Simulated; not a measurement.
# AgI: the cost of one run

Program: an electronic-structure code. Level of theory: DFT r2SCAN, scalar-relativistic, plane waves, PAW. These are calculated values, not measurements.

### Step 1. The structure to begin with

Symmetry: Fm-3m, No. 225, cubic system. The conventional cell has a = 6.169 Å, b = 6.169 Å, c = 6.169 Å, α = 90.00°, β = 90.00°, γ = 90.00°. Ag (site symmetry m-3m) is surrounded by 6 I at 3.08 Å. I (site symmetry m-3m) is surrounded by 6 Ag at 3.08 Å.

Structure file:

```cif
data_structure
_symmetry_space_group_name_H-M 'Fm-3m'
_symmetry_Int_Tables_number 225
_cell_length_a 6.1690
_cell_length_b 6.1690
_cell_length_c 6.1690
_cell_angle_alpha 90.000
_cell_angle_beta 90.000
_cell_angle_gamma 90.000
_cell_volume 234.77
loop_
_atom_site_label
_atom_site_type_symbol
_atom_site_symmetry_multiplicity
_atom_site_Wyckoff_symbol
_atom_site_fract_x
_atom_site_fract_y
_atom_site_fract_z
_atom_site_occupancy
Ag1 Ag 4 a 0.00000 0.00000 0.00000 1
I1 I 4 b 0.50000 0.00000 0.00000 1
```

Source of the structure: the Materials Project (structure only).

### Step 2. Probe: one point at the start

Contents of input.yaml:

```yaml
crystal:
  lattice:
    - [0.0, 3.0845, 3.0845]
    - [3.0845, 0.0, 3.0845]
    - [3.0845, 3.0845, 0.0]
  atoms:
    - { symbol: Ag, position: [0.0, 0.0, 0.0] }
    - { symbol: I, position: [0.5, 0.5, 0.5] }
basis:
  ecutwfc: 500
kpoints:
  mp_grid: { grid: [6, 6, 6] }
hamiltonian:
  xc: r2scan
scf:
  occupations: { method: gaussian, width: 0.1 }
output:
  forces: true
  stress: true
  eigenvalues: true
```

The run is started by

```sh
$ dft run input.yaml --threads 1 --pin off --max-ram 1228MiB --backend cpu --events-out ev --progress --plain --runs-dir out
```

What time and memory should one allow on 1 thread of an Arm CPU, shared host?

About 4.2 s, with a peak of 0.45 GiB.
